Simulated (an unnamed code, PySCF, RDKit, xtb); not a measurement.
# C2H2N2Si: ranking a sample of isomers, part 2 of 2

A sample of isomers of C2H2N2Si is drawn. Aim: find which of them has the lowest free energy at 298.15 K, then its properties. The sample is small against all isomers, and the most stable one of this formula need not be in it.

xtb, the unnamed code and PySCF; isolated molecules. The steps go on from the part before.

## (12) c712a at CCSD(T)/def2-SVP

input.yaml reads:

```yaml
crystal:
  periodic: [false, false, false]
  atoms:
    - symbol: C
      position_ang: [0.207346, -0.721934, 0.583970]
    - symbol: C
      position_ang: [-0.886560, 0.924646, 1.612317]
    - symbol: "N"
      position_ang: [-0.559368, 0.505280, 0.450874]
    - symbol: N
      position_ang: [0.488902, -1.264626, 1.701238]
    - symbol: Si
      position_ang: [-0.188039, -0.305280, 3.050081]
    - symbol: H
      position_ang: [0.528829, -1.148433, -0.380970]
    - symbol: H
      position_ang: [-1.475338, 1.852730, 1.679106]
basis:
  gaussian: {orbitals: def2-SVP}
correlation: {method: ccsd_t, frozen_orbitals: {H: 0, Si: 5, "N": 1, C: 1}}
```

On the command line:

```bash
$ dft run input.yaml --threads 2 --pin off --max-ram 5220MiB --events-out events.jsonl --progress --plain --runs-dir runs
```

The program printed, cut to the lines that bear on the results:

```text
Warning: RAYON_NUM_THREADS=2 ignored (pool sized by the plan → 2); use --threads N
Functional definition: HF
  name "HF"
[...]
847 factors; integrals over basis functions are off by at most 1.1e-3 eV
[...]
mean field -12909.32288455 eV, -474.4088657539 hartree, gradient 2.4e-6 eV, S^2 0.000000; 1 other end points of the search recorded, 0 dependent functions left out; unrestricted orbitals would lower it
9 core orbitals not correlated: weight in the atoms' cores, before any rotation towards them, 1.000 or more for the frozen orbitals, at most 0.000 for the correlated occupied ones
reference -12909.32288455 eV, -474.4088657539 hartree; 12, 12 occupied and 63, 63 virtual orbitals, 847 factors
second order -17.31445739 eV of doubles, -0.00000000 eV of singles
cycle   1  -17.46250477 eV  change   -1.5e-1 eV  update   1.2e-1
[...]
cycle  12  -18.24461174 eV  change   -8.7e-6 eV  update   7.1e-6
perturbative correction -0.80849650 eV, -0.0297116984 hartree
Total energy: -12928.37599279 eV, -475.1090545670 hartree
```

Wall time 3.3 s (2 threads of Arm Neoverse V2, shared host).

For c712a, c979a the log finds that unrestricted Hartree-Fock orbitals lie lower, a sign to watch the closed-shell reference there.

## (13) Putting it together

Energies in kcal/mol from c377b; G adds the thermal terms to the CCSD(T)/def2-SVP + MP2/def2-TZVPP - MP2/def2-SVP energy. The columns left of the relaxed level are at the tight-binding geometries.

| label | SMILES | spin | GFN2-xTB | HF/STO-3G | r2SCAN-D4/def2-SVP | PBE0-D4/def2-SVP | HF/def2-SVP | MP2/def2-SVP | CCSD(T)/def2-SVP + MP2/def2-TZVPP - MP2/def2-SVP | G | share at equilibrium | T1 |
| --- | --- | --- | --- | --- | --- | --- | --- | --- | --- | --- | --- | --- |
| c377b | N#C[SiH2]C#N | singlet | 0.0 | 0.0 | 0.0 | 0.0 | 0.0 | 0.0 | 0.0 | 0.0 | 100.0 % | 0.014 |
| c979a | N#CC1=N[SiH2]1 | singlet | 8.4 | 75.1 | 35.7 | 32.6 | 50.4 | 44.6 | 42.3 | 43.1 | < 0.1 % | 0.018 |
| c712a | [CH]1[N][CH][Si][N]1 ‡ | singlet | -4.8 | 71.2 | 40.8 | 31.9 | 49.4 | 56.2 | 45.0 | 49.8 | < 0.1 % | 0.019 |

‡ marks the bonded skeleton alone, with all bonds drawn single: no Lewis structure was assigned that passes a check against the bond lengths.

Lowest found: c377b, `N#C[SiH2]C#N`, a singlet of point group C2v. Bond lengths: C1–N3 1.159 Å, C2–N4 1.159 Å, C1–Si5 1.850 Å, C2–Si5 1.850 Å, Si5–H6 1.482 Å, Si5–H7 1.482 Å. Angles: N3–C1–Si5 178.8°, N4–C2–Si5 178.8°, C1–Si5–C2 107.1°, C1–Si5–H6 109.1°, C1–Si5–H7 109.1°, C2–Si5–H6 109.1°, C2–Si5–H7 109.1°, H6–Si5–H7 113.1°.

```xyz
7

C    -0.6551    2.2842   -0.9471
C     2.3126    2.3938   -0.7409
N    -1.5586    2.3891   -1.6655
N     3.2964    2.5685   -1.3282
Si    0.7627    2.1093    0.2286
H     0.6512    3.1468    1.2813
H     0.7759    0.7302    0.7716
```

## (14) Density, orbitals and dipole (PBE0/def2-TZVPD)

input.yaml reads:

```yaml
crystal:
  periodic: [false, false, false]
  atoms:
    - symbol: C
      position_ang: [-0.655131, 2.284192, -0.947103]
    - symbol: C
      position_ang: [2.312570, 2.393814, -0.740944]
    - symbol: "N"
      position_ang: [-1.558606, 2.389123, -1.665516]
    - symbol: "N"
      position_ang: [3.296435, 2.568453, -1.328229]
    - symbol: Si
      position_ang: [0.762691, 2.109340, 0.228586]
    - symbol: H
      position_ang: [0.651239, 3.146786, 1.281342]
    - symbol: H
      position_ang: [0.775920, 0.730215, 0.771590]
basis:
  gaussian:
    orbitals: def2-TZVPD
hamiltonian:
  xc: {name: PBE0}
output: {forces: true, orbitals: {seedname: orbitals}}
```

On the command line:

```bash
$ dft run input.yaml --threads 2 --pin off --max-ram 5220MiB --events-out events.jsonl --progress --plain --runs-dir runs
```

The program printed, cut to the lines that bear on the results:

```text
Warning: RAYON_NUM_THREADS=2 ignored (pool sized by the plan → 2); use --threads N
Functional definition: PBE0
  name "PBE0"
[...]
1104 factors; their error is unknown
[...]
mean field -12955.77061446 eV, -476.1157883448 hartree, gradient 3.8e-5 eV, S^2 0.000000; 0 other end points of the search recorded, 0 dependent functions left out
[...]
reference -12955.77065302 eV, -476.1157897616 hartree; 21, 21 occupied and 188, 188 virtual orbitals, 1104 factors
[...]
Atom 2 at    -1.558606     2.389123    -1.665516 Å, force     0.730373    -0.087585     0.593847 eV/Å
Atom 3 at     3.296435     2.568453    -1.328229 Å, force    -0.796886    -0.143977     0.487662 eV/Å
Atom 4 at     0.762691     2.109340     0.228586 Å, force     0.003075     0.010609    -0.049620 eV/Å
Atom 5 at     0.651239     3.146786     1.281342 Å, force     0.012086    -0.095194    -0.123443 eV/Å
Atom 6 at     0.775920     0.730215     0.771590 Å, force     0.000070     0.137561    -0.074356 eV/Å
Dipole moment:    -0.046288    -0.160977     0.751824 e Å
```

Wall time 4.8 s (2 threads of Arm Neoverse V2, shared host).

## (15) Frequencies after a tight-binding relaxation (GFN2-xTB)

start.xyz reads:

```xyz
7
c377b
C     -0.655131     2.284192    -0.947103
C      2.312570     2.393814    -0.740944
N     -1.558606     2.389123    -1.665516
N      3.296435     2.568453    -1.328229
Si     0.762691     2.109340     0.228586
H      0.651239     3.146786     1.281342
H      0.775920     0.730215     0.771590
```

On the command line:

```bash
$ xtb start.xyz --gfn 2 --ohess tight
```

The program printed, cut to the lines that bear on the results:

```text
[...]
         ::                     SUMMARY                     ::
         :::::::::::::::::::::::::::::::::::::::::::::::::::::
         :: total energy             -12.763004491697 Eh    ::
         :: gradient norm              0.000410172813 Eh/a0 ::
         :: HOMO-LUMO gap              3.949634754768 eV    ::
         ::.................................................::
         :: SCC energy               -13.016122213689 Eh    ::
         :: -> isotropic ES            0.025506088517 Eh    ::
         :: -> anisotropic ES          0.000196420244 Eh    ::
         :: -> anisotropic XC          0.035847751779 Eh    ::
         :: -> dispersion             -0.004145554916 Eh    ::
         :: repulsion energy           0.253117721992 Eh    ::
         :: add. restraining           0.000000000000 Eh    ::
         :: total charge               0.000000000000 e     ::
         :::::::::::::::::::::::::::::::::::::::::::::::::::::
[...]
          | TOTAL ENERGY              -12.763004491694 Eh   |
          | TOTAL ENTHALPY            -12.723237522299 Eh   |
          | TOTAL FREE ENERGY         -12.759613341637 Eh   |
          | GRADIENT NORM               0.000410205261 Eh/α |
[...]
```

## (16) Electronic excitations (TD-CAM-B3LYP/def2-SVPD)

An in-house driver calls PySCF's response routines at TD-CAM-B3LYP/def2-SVPD; it has no typed input.

The program printed:

```text
coarse grid: 7160 points
cycle   1  E = -475.9134062995  dE =  3.932e-01  |g| = 5.567e-01  |ddm| = 3.337e+00
cycle   2  E = -475.7217920929  dE =  1.916e-01  |g| = 1.118e+00  |ddm| = 1.507e+00
cycle   3  E = -476.0034278262  dE = -2.816e-01  |g| = 4.665e-02  |ddm| = 9.354e-01
cycle   4  E = -476.0041483055  dE = -7.205e-04  |g| = 2.001e-02  |ddm| = 1.367e-01
cycle   5  E = -476.0042474214  dE = -9.912e-05  |g| = 2.880e-03  |ddm| = 3.332e-02
cycle   6  E = -476.0042502914  dE = -2.870e-06  |g| = 6.461e-04  |ddm| = 6.982e-03
final grid: 67072 points
cycle   7  E = -476.0718515168  dE = -8.510e-06  |g| = 9.588e-04  |ddm| = 3.094e-02
cycle   8  E = -476.0718516657  dE = -1.488e-07  |g| = 8.107e-04  |ddm| = 3.980e-03
cycle   9  E = -476.0718517879  dE = -1.223e-07  |g| = 3.899e-04  |ddm| = 9.765e-04
cycle  10  E = -476.0718518187  dE = -3.074e-08  |g| = 1.303e-04  |ddm| = 3.814e-04
cycle  11  E = -476.0718518223  dE = -3.641e-09  |g| = 1.790e-05  |ddm| = 2.067e-04
cycle  12  E = -476.0718518224  dE = -5.195e-11  |g| = 1.372e-05  |ddm| = 2.769e-05
converged SCF energy = -476.0718518224

Static polarisability (au): isotropic 54.433, principal 42.625 53.146 67.529

Singlet excitations
state   eV       nm        f      main configurations
  1   6.8458    181.1   0.00129   H->L 0.54, H-3->L+2 0.16, H-2->L+1 0.11
  2   6.8773    180.3   0.00000   H-3->L 0.39, H-1->L+1 0.24, H->L+2 0.19
  3   7.1792    172.7   0.00000   H-1->L+1 0.47, H-3->L 0.21, H-2->L+4 0.12
  4   7.1999    172.2   0.00201   H-1->L 0.39, H-3->L+1 0.30, H->L+4 0.14
  5   7.2150    171.8   0.00603   H->L+1 0.37, H-2->L 0.29, H-1->L+2 0.12
  6   7.3036    169.8   0.00194   H-2->L+1 0.45, H-1->L+4 0.25, H->L 0.14
  7   8.0187    154.6   0.00109   H-4->L 0.52, H-2->L+2 0.19, H-5->L+2 0.11
  8   8.1313    152.5   0.00196   H-5->L 0.44, H-2->L 0.20, H-4->L+2 0.17

Triplet excitations (Tamm-Dancoff, eV): 5.6691 5.6736 6.1823
```

The roots found:

| excited state | energy (eV) | strength |
| --- | --- | --- |
| 1 | 6.846 | 0.0013 |
| 2 | 6.877 | 0.0000 |
| 3 | 7.179 | 0.0000 |
| 4 | 7.200 | 0.0020 |
| 5 | 7.215 | 0.0060 |
| 6 | 7.304 | 0.0019 |
| 7 | 8.019 | 0.0011 |
| 8 | 8.131 | 0.0020 |

## (17) NMR shieldings (GIAO PBE0/pcSseg-1)

An in-house driver calls PySCF's response routines at GIAO PBE0/pcSseg-1; it has no typed input.

The program printed:

```text
coarse grid: 7160 points
cycle   1  E = -475.9161658493  dE =  4.242e-01  |g| = 4.801e-01  |ddm| = 2.572e+00
cycle   2  E = -475.6368337741  dE =  2.793e-01  |g| = 1.202e+00  |ddm| = 1.036e+00
cycle   3  E = -475.9779191820  dE = -3.411e-01  |g| = 7.787e-02  |ddm| = 6.827e-01
cycle   4  E = -475.9792367396  dE = -1.318e-03  |g| = 2.763e-02  |ddm| = 9.062e-02
cycle   5  E = -475.9794035058  dE = -1.668e-04  |g| = 2.181e-03  |ddm| = 2.074e-02
cycle   6  E = -475.9794046532  dE = -1.147e-06  |g| = 5.541e-04  |ddm| = 2.857e-03
final grid: 67072 points
cycle   7  E = -476.0070770210  dE = -1.005e-05  |g| = 3.564e-03  |ddm| = 1.484e-02
cycle   8  E = -476.0070749225  dE =  2.098e-06  |g| = 4.757e-03  |ddm| = 6.126e-03
cycle   9  E = -476.0070790484  dE = -4.126e-06  |g| = 2.205e-03  |ddm| = 3.604e-03
cycle  10  E = -476.0070801327  dE = -1.084e-06  |g| = 1.087e-04  |ddm| = 1.186e-03
cycle  11  E = -476.0070801347  dE = -1.991e-09  |g| = 3.960e-05  |ddm| = 1.117e-04
cycle  12  E = -476.0070801347  dE = -2.547e-11  |g| = 3.772e-05  |ddm| = 3.935e-05
cycle  13  E = -476.0070801350  dE = -3.058e-10  |g| = 3.220e-06  |ddm| = 2.087e-05
converged SCF energy = -476.0070801350

GIAO shielding tensors (ppm)
atom      isotropic    diamagn.    paramagn.     s11        s22        s33       span
  0 C       65.575     262.447    -196.872    -46.282    -45.010    288.018    334.300
  1 C       65.575     260.880    -195.306    -46.282    -45.012    288.019    334.301
  2 N     -118.536     335.627    -454.163   -326.549   -326.250    297.189    623.738
  3 N     -118.535     334.696    -453.231   -326.547   -326.247    297.188    623.736
  4 Si     451.675     877.921    -426.246    443.322    444.337    467.366     24.044
  5 H       26.726      24.867       1.859     23.666     25.042     31.470      7.803
  6 H       26.726      29.381      -2.655     23.667     25.042     31.470      7.803
```

Isotropic shieldings, averaged over atoms that the bond graph makes equivalent (absolute, not shifts):

| atoms | shielding (ppm) |
| --- | --- |
| C1, C2 | 65.6 |
| N3, N4 | -118.5 |
| Si5 | 451.7 |
| H6, H7 | 26.73 |

## (18) The cation at the same geometry (PBE0/def2-TZVPD)

input.yaml reads:

```yaml
crystal:
  periodic: [false, false, false]
  atoms:
    - {symbol: C, position_ang: [-0.655131, 2.284192, -0.947103]}
    - {symbol: C, position_ang: [2.312570, 2.393814, -0.740944]}
    - {symbol: "N", position_ang: [-1.558606, 2.389123, -1.665516]}
    - {symbol: N, position_ang: [3.296435, 2.568453, -1.328229]}
    - {symbol: Si, position_ang: [0.762691, 2.109340, 0.228586]}
    - {symbol: H, position_ang: [0.651239, 3.146786, 1.281342]}
    - {symbol: H, position_ang: [0.775920, 0.730215, 0.771590]}
basis:
  gaussian:
    orbitals: def2-TZVPD
total_charge: 1
magnetization:
  spin_polarized: true
  initial_magnetization: 1
hamiltonian:
  xc: {name: PBE0}
```

On the command line:

```bash
$ dft run input.yaml --threads 2 --pin off --max-ram 5220MiB --events-out events.jsonl --progress --plain --runs-dir runs
```

The program printed, cut to the lines that bear on the results:

```text
Warning: RAYON_NUM_THREADS=2 ignored (pool sized by the plan → 2); use --threads N
Functional definition: PBE0
  name "PBE0"
[...]
1104 factors; their error is unknown
[...]
mean field -12943.42890481 eV, -475.6622388805 hartree, gradient 5.2e-6 eV, S^2 0.763021; 6 other end points of the search recorded, 0 dependent functions left out
reference -12943.42893548 eV, -475.6622400076 hartree; 21, 20 occupied and 188, 189 virtual orbitals, 1104 factors
Total energy: -12943.42893548 eV, -475.6622400076 hartree
```

Wall time 23 s (2 threads of Arm Neoverse V2, shared host); peak memory 0.76 GiB.

Difference from the parent: 12.34 eV.

## (19) The anion at the same geometry (PBE0/def2-TZVPD)

input.yaml, as its differences from that of step 18:

```diff
@@ -13,3 +13,3 @@
     orbitals: def2-TZVPD
-total_charge: 1
+total_charge: -1
 magnetization:
@@ -19 +19,3 @@
   xc: {name: PBE0}
+scf:
+  lower_state_search: off
```

On the command line:

```bash
$ dft run input.yaml --threads 2 --pin off --max-ram 5220MiB --events-out events.jsonl --progress --plain --runs-dir runs
```

The program printed, cut to the lines that bear on the results:

```text
Warning: RAYON_NUM_THREADS=2 ignored (pool sized by the plan → 2); use --threads N
Functional definition: PBE0
  name "PBE0"
[...]
1104 factors; their error is unknown
[...]
mean field -12955.66506936 eV, -476.1119096338 hartree, gradient 2.3e-6 eV, S^2 0.756459; 0 other end points of the search recorded, 0 dependent functions left out
reference -12955.66511326 eV, -476.1119112471 hartree; 22, 21 occupied and 187, 188 virtual orbitals, 1104 factors
Total energy: -12955.66511326 eV, -476.1119112471 hartree
Checks for a lower state left out: stability, starts, cluster_reference, orbital_swaps, neighbouring_geometries, increment
```

Wall time 9.9 s (2 threads of Arm Neoverse V2, shared host); peak memory 0.54 GiB.

Parent less the species with the added electron: -0.11 eV. The extra electron isn't bound at this geometry, so the number measures the basis, not the molecule.

## (20) The triplet at the same geometry (PBE0/def2-TZVPD)

input.yaml reads:

```yaml
crystal:
  periodic: [false, false, false]
  atoms:
    - {symbol: C, position_ang: [-0.655131, 2.284192, -0.947103]}
    - {symbol: C, position_ang: [2.312570, 2.393814, -0.740944]}
    - {symbol: N, position_ang: [-1.558606, 2.389123, -1.665516]}
    - {symbol: N, position_ang: [3.296435, 2.568453, -1.328229]}
    - {symbol: Si, position_ang: [0.762691, 2.109340, 0.228586]}
    - {symbol: H, position_ang: [0.651239, 3.146786, 1.281342]}
    - {symbol: H, position_ang: [0.775920, 0.730215, 0.771590]}
basis:
  gaussian:
    orbitals: def2-TZVPD
hamiltonian:
  xc: pbe0
magnetization:
  spin_polarized: true
  initial_magnetization: 2
```

On the command line:

```bash
$ dft run input.yaml --threads 2 --pin off --max-ram 5220MiB --events-out events.jsonl --progress --plain --runs-dir runs
```

The program printed, cut to the lines that bear on the results:

```text
Warning: RAYON_NUM_THREADS=2 ignored (pool sized by the plan → 2); use --threads N
Functional definition: PBE0
  name "PBE0"
[...]
1104 factors; their error is unknown
[...]
mean field -12950.01611289 eV, -475.9043143125 hartree, gradient 7.9e-6 eV, S^2 2.006634; 6 other end points of the search recorded, 0 dependent functions left out
reference -12950.01615323 eV, -475.9043157948 hartree; 22, 20 occupied and 187, 189 virtual orbitals, 1104 factors
Total energy: -12950.01615323 eV, -475.9043157948 hartree
```

Run time: 34 s. Hardware: 2 threads of Arm Neoverse V2, shared host; peak memory 0.74 GiB.

It lies 5.75 eV above the singlet.

## (21) Stability of the closed-shell solution (PBE0/def2-SVP)

calc.py reads:

```python
from pyscf import gto, dft

mol = gto.Mole()
mol.atom = [
    ('C', (-0.655131, 2.284192, -0.947103)),
    ('C', (2.312570, 2.393814, -0.740944)),
    ('N', (-1.558606, 2.389123, -1.665516)),
    ('N', (3.296435, 2.568453, -1.328229)),
    ('Si', (0.762691, 2.109340, 0.228586)),
    ('H', (0.651239, 3.146786, 1.281342)),
    ('H', (0.775920, 0.730215, 0.771590)),
]
mol.verbose = 3
mol.max_memory = 3720
mol.basis = 'def2-svp'
mol.build()

ks = dft.RKS(mol, xc='pbe0')
ks = ks.density_fit(auxbasis='def2-universal-jkfit')
ks.grids.level = 3
ks.max_cycle = 100
ks.kernel()
if not ks.converged:
    ks = ks.newton().run(ks.mo_coeff, ks.mo_occ)

e_final = ks.e_tot
print('E(%s) = %.9f' % ('PBE0', e_final))
mo_i, mo_e, stable_i, stable_e = ks.stability(internal=True, external=True, return_status=True)
print('stable: internal', stable_i, 'external', stable_e)
```

On the command line:

```bash
$ OMP_NUM_THREADS=2 python calc.py
```

The program printed:

```text
converged SCF energy = -475.799282951317
E(PBE0) = -475.799282951
<class 'pyscf.df.df_jk.DFRKS'> wavefunction is stable in the internal stability analysis
<class 'pyscf.df.df_jk.DFRKS'> wavefunction is stable in the real -> complex stability analysis
<class 'pyscf.df.df_jk.DFRKS'> wavefunction is stable in the RHF/RKS -> UHF/UKS stability analysis
stable: internal True external True
```

## (22) Results

This closing draws on all 2 parts.

| quantity | value |
| --- | --- |
| lowest structure found | N#C[SiH2]C#N, singlet, C2v |
| next finalist | N#CC1=N[SiH2]1, singlet, 43.1 kcal/mol higher in G |
| share at equilibrium, among the finalists | 100.0 % |
| funnel | 26 starts, 25 minima at GFN2-xTB, 13 screening runs, 1 rescued, 3 relaxed, 3 ranked |
| harmonic wavenumbers, lowest and highest (PBE0-D4/def2-SVP) | 102 and 2366 cm⁻¹ |
| rotational constants, same geometry | 0.3132, 0.0758, 0.06242 cm⁻¹ |
| dipole moment (PBE0/def2-TZVPD) | 3.70 D |
| HOMO energy (PBE0/def2-TZVPD) | -10.30 eV |
| LUMO energy (PBE0/def2-TZVPD) | -1.73 eV |
| HOMO–LUMO gap (PBE0/def2-TZVPD) | 8.57 eV |
| lowest excitation (TD-CAM-B3LYP/def2-SVPD) | 6.85 eV (f = 0.001) |
| lowest triplet excitation, same level, Tamm-Dancoff | 5.67 eV |
| vertical ionisation energy | 12.34 eV |
| vertical electron affinity | -0.11 eV (unbound: the value depends on the basis) |
| vertical triplet less singlet | +5.75 eV |

The search ends on `N#C[SiH2]C#N`. Among the finalists first place is clear (43.1 kcal/mol); structures outside the list aren't covered. HF/STO-3G, r2SCAN-D4/def2-SVP, PBE0-D4/def2-SVP, HF/def2-SVP and MP2/def2-SVP already put its bonding pattern lowest among the structures in one piece; GFN2-xTB favours the singlet C=[Si]=NC#N (c441a, not a finalist). 5 minima inside the window were never screened. Lowest found is not proven lowest: the search is finite, and each finalist counts with one conformer.
